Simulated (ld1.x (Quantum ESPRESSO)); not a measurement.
**Pseudopotential generation for selenium: ultrasoft, PBE**

Aim: build the potential from the settings below, then test how well it stands in for the atom: other configurations, scattering, ghost states and the plane-wave cutoff that it needs.

Program: ld1.x (Quantum ESPRESSO) 7.5. Reference atom: PBE, scalar-relativistic, spherical and spin-unpolarised. All values are calculated.

**1. The atom and the settings**

The settings as typed:

- element: selenium (Se, Z = 34)
- type: ultrasoft
- frozen core: [Ar]
- valence charge: 16
- reference configuration: 3d10 4s2 4p4
- partial waves: 4s (bound): rcut 1.45, rcutus 1.55 bohr; 4s channel at -0.95 Ry: rcut 1.45, rcutus 1.55 bohr; 4p (bound): rcut 1.00, rcutus 1.40 bohr; 4p channel at -0.1 Ry: rcut 1.00, rcutus 1.40 bohr; 3d (bound): rcut 0.85, rcutus 1.00 bohr; 3d channel at -2.65 Ry: rcut 0.85, rcutus 1.00 bohr
- local potential: all-electron potential smoothed inside 1.20 bohr (lloc = -2)
- core correction: Bessel-smoothed model core inside 0.70 bohr
- augmentation charge: PSQ, radius 0.65 bohr

The nodes and maxima of the atom's own shells, from an earlier all-electron run, set the scale for the radii.

All-electron outer shells of the reference configuration (PBE, scalar-relativistic, ld1.x):

```
shell  level (eV)  outermost node (bohr)  outermost maximum (bohr)
   3s     -213.51                   0.24                      0.50
   3p     -152.98                   0.21                      0.50
   3d      -53.12                      –                      0.45
   4s      -17.29                   0.70                      1.51
   4p       -6.51                   0.74                      1.82
```

**2. Generating the potential**

File Se.in:

```
 &input
   title='Se', zed=34., rel=1, dft='PBE', iswitch=3,
   config='[Ar] 3d10 4s2 4p4',
   nld=3, rlderiv=1.70, eminld=-6.0, emaxld=5.0, deld=0.02
 /
 &inputp
   pseudotype=3, tm=.true., lloc=-2, rcloc=1.20,
   nlcc=.true., new_core_ps=.true., rcore=0.70,
   which_augfun='PSQ', rmatch_augfun=0.65,
   file_pseudopw='Se.UPF', file_wfcaegen='ae.wfc', file_wfcncgen='nc.wfc', file_beta='beta', file_chi='chi', file_wfcusgen='us.wfc'
 /
6
4S  1  0   2.00   0.00  1.45  1.55  0.0
4S  1  0   0.00  -0.95  1.45  1.55  0.0
4P  2  1   4.00   0.00  1.00  1.40  0.0
4P  2  1   0.00  -0.10  1.00  1.40  0.0
3D  3  2  10.00   0.00  0.85  1.00  0.0
3D  3  2   0.00  -2.65  0.85  1.00  0.0
 &test
   configts(1)='3d10 4s2 4p4'
 /
```

Launch:

```console
$ ld1.x < Se.in > Se.out
```

What the program wrote to Se.out (without the banner and most projector matrices):

```text
     Program LD1 v.7.5
     --------------------------- All-electron run ----------------------------

     Se
     scalar relativistic calculation

     atomic number is 34.00
     dft =PBE   lsd =0 sic =0 latt =0  beta=0.20 tr2=1.0E-14
     Exchange-correlation= PBE
                           (   1   4   3   4   0   0   0)
     mesh =1211 r(mesh) =  99.34906 a.u. xmin = -7.00 dx = 0.01250
     1 Ry =  13.60569312 eV, c = 137.03599908

     n l     nl                  e(Ry)          e(Ha)          e(eV)
     1 0     1S 1( 2.00)      -919.1109      -459.5554    -12505.1404
     2 0     2S 1( 2.00)      -118.1270       -59.0635     -1607.1992
     2 1     2P 1( 6.00)      -103.8987       -51.9494     -1413.6139
     3 0     3S 1( 2.00)       -15.6929        -7.8465      -213.5132
     3 1     3P 1( 6.00)       -11.2438        -5.6219      -152.9802
     3 2     3D 1(10.00)        -3.9046        -1.9523       -53.1252
     4 0     4S 1( 2.00)        -1.2706        -0.6353       -17.2871
     4 1     4P 1( 4.00)        -0.4786        -0.2393        -6.5114

     final scf error:  7.2E-15 reached in  37 iterations

     Etot =   -4859.930912 Ry,   -2429.965456 Ha,  -66122.728588 eV

     Ekin =    4959.210068 Ry,    2479.605034 Ha,   67473.490323 eV
     Encl =  -11716.142983 Ry,   -5858.071491 Ha, -159406.246009 eV
     Eh   =    2072.608841 Ry,    1036.304420 Ha,   28199.279851 eV
     Exc  =    -175.606838 Ry,     -87.803419 Ha,   -2389.252753 eV

     normalization and overlap integrals

     s(1S/1S) =  1.000000  <r> =   0.0441  <r2> =    0.0026  r(max) =   0.0287
     s(2S/2S) =  1.000000  <r> =   0.1959  <r2> =    0.0453  r(max) =   0.1651
     s(2P/2P) =  1.000000  <r> =   0.1711  <r2> =    0.0359  r(max) =   0.1318
     s(3S/3S) =  1.000000  <r> =   0.5740  <r2> =    0.3794  r(max) =   0.5021
     s(3P/3P) =  1.000000  <r> =   0.5896  <r2> =    0.4078  r(max) =   0.5021
     s(3D/3D) =  1.000000  <r> =   0.6306  <r2> =    0.4978  r(max) =   0.4544
     s(4S/4S) =  1.000000  <r> =   1.7954  <r2> =    3.7077  r(max) =   1.5085
     s(4P/4P) =  1.000000  <r> =   2.3024  <r2> =    6.2781  r(max) =   1.8196

     ------------------------ End of All-electron run ------------------------

     --------------------- Generating US pseudopotential ---------------------

      Generating local potential from pseudized AE potential:
      Matching radius rcloc =   1.2000
      Enforcing V''(0)=0 (lloc=-2)

      Local pseudo, rcloc= 1.190 Estimated cut-off energy=    22.71 Ry

      Computing core charge for nlcc:

       r > 0.70 : true rho core
      Core charge pseudized with two Bessel functions
      Integrated core pseudo-charge :  10.69
      Wfc-us  4S rcutus= 1.566  Estimated cut-off energy=    18.35 Ry
      Wfc-us  4S rcutus= 1.566  Estimated cut-off energy=    18.84 Ry
      Wfc-us  4P rcutus= 1.417  Estimated cut-off energy=    35.39 Ry
      Wfc-us  4P rcutus= 1.417  Estimated cut-off energy=    35.82 Ry
      Wfc-us  3D rcutus= 0.999  Estimated cut-off energy=   118.46 Ry
      Wfc-us  3D rcutus= 0.999  Estimated cut-off energy=   135.04 Ry

     Q pseudized with Bessel functions
     Expected ecutrho=     919.2430 due to l1=  2   l2=  2

     ------------------- End of pseudopotential generation -------------------

     [... the all-electron block is printed once more ...]


     Computing logarithmic derivative in   1.69878
     Computing logarithmic derivative in   1.69878
     Computing the partial wave expansion
     R is outside the sphere for l=    0 j= 0.00
     R is outside the sphere for l=    0 j= 0.00
     R is outside the sphere for l=    1 j= 0.00
     R is outside the sphere for l=    1 j= 0.00
     R is outside the sphere for l=    2 j= 0.00
     R is outside the sphere for l=    2 j= 0.00

     ---------------------- Testing the pseudopotential ----------------------

     Se
     scalar relativistic calculation

     atomic number is 34.00   valence charge is 16.00
     dft =PBE   lsd =0 sic =0 latt =0  beta=0.20 tr2=1.0E-14
     mesh =1211 r(mesh) =  99.34906 xmin = -7.00 dx = 0.01250

     n l     nl             e AE (Ry)        e PS (Ry)    De AE-PS (Ry)
     3 2     3D   1(10.00)       -3.90463       -3.90464        0.00001
     1 0     4S   1( 2.00)       -1.27058       -1.27059        0.00001
     2 1     4P   1( 4.00)       -0.47858       -0.47857       -0.00000

     eps = 3.9E-15  iter =  6

     Etot =   -4859.930912 Ry,   -2429.965456 Ha,  -66122.728588 eV
     Etotps =  -298.263608 Ry,    -149.131804 Ha,   -4058.083121 eV

     Ekin =     103.795350 Ry,      51.897675 Ha,    1412.207685 eV
     Encl =    -539.845395 Ry,    -269.922698 Ha,   -7344.970778 eV
     Ehrt =     228.710373 Ry,     114.355187 Ha,    3111.763152 eV
     Ecxc =     -71.765574 Ry,     -35.882787 Ha,    -976.420375 eV
     (Ecc =     -30.629894 Ry,     -15.314947 Ha,    -416.740935 eV)
     Epseu=     -19.158363 Ry,      -9.579181 Ha,    -260.662804 eV

     ---------------------- End of pseudopotential test ----------------------
```

It took 0.89 s on 1 thread of Neoverse-V2, shared host. (Generation and the later configuration tests together.)

Partial waves on a coarse radial grid (AE all-electron, PS pseudo):

```tsv
r (bohr)	4s AE	4s PS
0.078	0.1184	0.0531
0.155	0.2306	0.1057
0.232	-0.0005	0.1586
0.310	-0.2534	0.2128
0.388	-0.3866	0.2675
0.465	-0.3920	0.3220
0.542	-0.3067	0.3767
0.620	-0.1672	0.4321
0.698	-0.0055	0.4868
0.775	0.1553	0.5397
0.852	0.3052	0.5906
0.930	0.4390	0.6396
1.008	0.5519	0.6849
1.085	0.6423	0.7253
1.162	0.7130	0.7605
1.240	0.7660	0.7901
1.318	0.8027	0.8129
1.395	0.8249	0.8281
1.472	0.8351	0.8356
1.550	0.8352	0.8352
1.628	0.8267	0.8267
1.705	0.8115	0.8115
1.782	0.7909	0.7909
1.860	0.7658	0.7658
1.938	0.7375	0.7375
2.015	0.7073	0.7073
```

**3. Testing the new file in other configurations**

File Se.test.in:

```
 &input
   title='Se', zed=34., rel=1, dft='PBE', iswitch=2,
   config='[Ar] 3d10 4s2 4p4'
 /
 &test
   file_pseudo='Se.UPF', nconf=8,
   configts(1)='3d10 4s2 4p4',
   configts(2)='3d10 4s2 4p3',
   configts(3)='3d10 4s2 4p2',
   configts(4)='3d10 4s2 4p1',
   configts(5)='3d10 4s0 4p6',
   configts(6)='3d10 4s1 4p5',
   configts(7)='3d10 4s2 4p0',
   configts(8)='3d9 4s2 4p5'
 /
```

Launch:

```console
$ ld1.x < Se.test.in > Se.test.out
```

Se.test.out, the pseudopotential blocks:

```text
     ---------------------- Testing the pseudopotential ----------------------

     Se
     scalar relativistic calculation

     atomic number is 34.00   valence charge is 16.00
     dft =PBE   lsd =0 sic =0 latt =0  beta=0.20 tr2=1.0E-14
     mesh =1211 r(mesh) =  99.34906 xmin = -7.00 dx = 0.01250

     n l     nl             e AE (Ry)        e PS (Ry)    De AE-PS (Ry)
     3 2     3D   1(10.00)       -3.90463       -3.90464        0.00001
     1 0     4S   1( 2.00)       -1.27058       -1.27059        0.00001
     2 1     4P   1( 4.00)       -0.47858       -0.47857       -0.00000

     eps = 4.0E-15  iter =  6

     Etot =   -4859.930912 Ry,   -2429.965456 Ha,  -66122.728588 eV
     Etotps =  -298.263608 Ry,    -149.131804 Ha,   -4058.083120 eV

     Ekin =     103.795350 Ry,      51.897675 Ha,    1412.207686 eV
     Encl =    -539.845395 Ry,    -269.922697 Ha,   -7344.970778 eV
     Ehrt =     228.710373 Ry,     114.355187 Ha,    3111.763152 eV
     Ecxc =     -71.765574 Ry,     -35.882787 Ha,    -976.420375 eV
     (Ecc =     -30.629894 Ry,     -15.314947 Ha,    -416.740935 eV)
     Epseu=     -19.158363 Ry,      -9.579181 Ha,    -260.662804 eV

     ---------------------- End of pseudopotential test ----------------------
```

7 tests gave no usable energy difference (3d10 4s2 4p3; 3d10 4s2 4p2; 3d10 4s2 4p1; 3d10 4s0 4p6; others); the test run stopped with "negative rho".

**4. Logarithmic derivatives**

Taken from the files of the generation run. The phase is arctan(r·u′/u) with u = r·R, unwrapped, with energies in Ry. A pole is an energy at which the radial function vanishes at the test radius. The pseudo phase is shifted by a multiple of π to meet the all-electron one at the reference energy. Levels narrower than the energy grid can be missing from the poles. The last column is the largest difference on the grid between −1 and +1 Ry.

| channel | radius (bohr) | reference (Ry) | poles AE | poles PS | window around the reference with phases within 0.05 rad (Ry) | largest difference near zero (rad) |
| --- | --- | --- | --- | --- | --- | --- |
| s | 1.70 | -1.27 | 3.21 | 3.13 | the whole range | 0.001 |
| p | 1.70 | -0.48 | none | 0.71 | below 0.7 | 3.101 |
| d | 1.70 | -3.90 | -3.77 | -3.77 | the whole range | 0.000 |

Phases (rad) along the scan:

```tsv
E (Ry)	p AE	p PS	d AE	d PS
-6.00	1.294	1.292	1.312	1.312
-5.48	1.277	1.275	1.291	1.291
-4.96	1.256	1.254	1.256	1.256
-4.44	1.231	1.230	1.159	1.158
-3.92	1.200	1.199	-1.202	-1.202
-3.40	1.160	1.159	-1.743	-1.743
-2.88	1.108	1.107	-1.811	-1.811
-2.36	1.036	1.035	-1.851	-1.851
-1.84	0.929	0.929	-1.886	-1.886
-1.32	0.762	0.762	-1.924	-1.924
-0.80	0.484	0.484	-1.968	-1.968
-0.28	0.039	0.039	-2.024	-2.024
0.24	-0.482	-0.483	-2.100	-2.100
0.76	-0.870	-3.971	-2.208	-2.208
1.28	-1.105	-4.240	-2.375	-2.375
1.80	-1.249	-4.385	-2.645	-2.646
2.32	-1.344	-4.479	-3.069	-3.068
2.84	-1.411	-4.546	-3.570	-3.568
3.36	-1.461	-4.595	-3.959	-3.957
3.88	-1.500	-4.633	-4.202	-4.200
4.40	-1.533	-4.665	-4.353	-4.351
4.92	-1.560	-4.691	-4.452	-4.450
```

**5. Plane-wave convergence, by spherical Bessel functions**

A separate test, outside the generator: the pseudo-atom's Hamiltonian at the reference potential is diagonalised in spherical Bessel functions j_l(qr) that vanish at 20 bohr, with q² up to the cutoff.

All-electron valence levels (Ry): 4s -1.2706, 4p -0.4786, 3d -3.9046. The lowest levels of each channel (Ry) by cutoff; the last column sums, over occupied levels, occupation times the distance from the level at 400 Ry. A positive value at high cutoff is not a bound level.

```tsv
cutoff (Ry)	s #1	p #1	d #1	f #1	Σ f·Δε (mRy)
8	-1.2542	-0.4718	0.0644	0.1158	39749.9
21	-1.2702	-0.4768	-0.0926	0.1158	38129.1
50	-1.2706	-0.4785	-2.9834	0.1158	9213.3
90	-1.2706	-0.4786	-3.8859	0.1158	187.3
160	-1.2706	-0.4786	-3.9039	0.1158	7.5
180	-1.2706	-0.4786	-3.9044	0.1158	2.7
260	-1.2706	-0.4786	-3.9046	0.1158	0.7
350	-1.2706	-0.4786	-3.9046	0.1158	0.2
400	-1.2706	-0.4786	-3.9047	0.1158	0.0
```

The sum stays within 10 mRy from 160 Ry and within 1 mRy from 260 Ry. The sum leaves out empty levels, which can need more. Ghost test: no level below the all-electron spectrum of its channel (s, p, d, f tested).

**6. Outcome**

| quantity | value |
| --- | --- |
| cutoffs for 10 and 1 mRy, occupied levels | 160 Ry and 260 Ry |
| bound ghosts | none found |
| configuration tests | no usable energy difference |
| largest phase difference near zero energy, channels read | 3.101 rad |
| lowest eigenvalue of the overlap (Bessel basis) | 0.411 (s) |
| density cutoff estimated by the generator | 919 Ry |

**Reading.** The test run broke off, so later configurations gave nothing; no test gave an energy difference. It counts as very hard, with 160 Ry needed at the looser tolerance. The slowest occupied level is 3d: taken alone it needs 160 Ry to come within 1 mRy, against 25 Ry for 4p. The Bessel-basis test finds no level below the valence levels. Of the channels read, p scatters worst near zero energy, by up to 3.10 rad. A step near π is an extra or missing state, not a misfit of shape. The pseudo curves have a pole with no partner nearby in the atom's: p at 0.71 Ry. At positive energy that is a spurious or a displaced resonance. All of this concerns the isolated atom, not yet a solid.
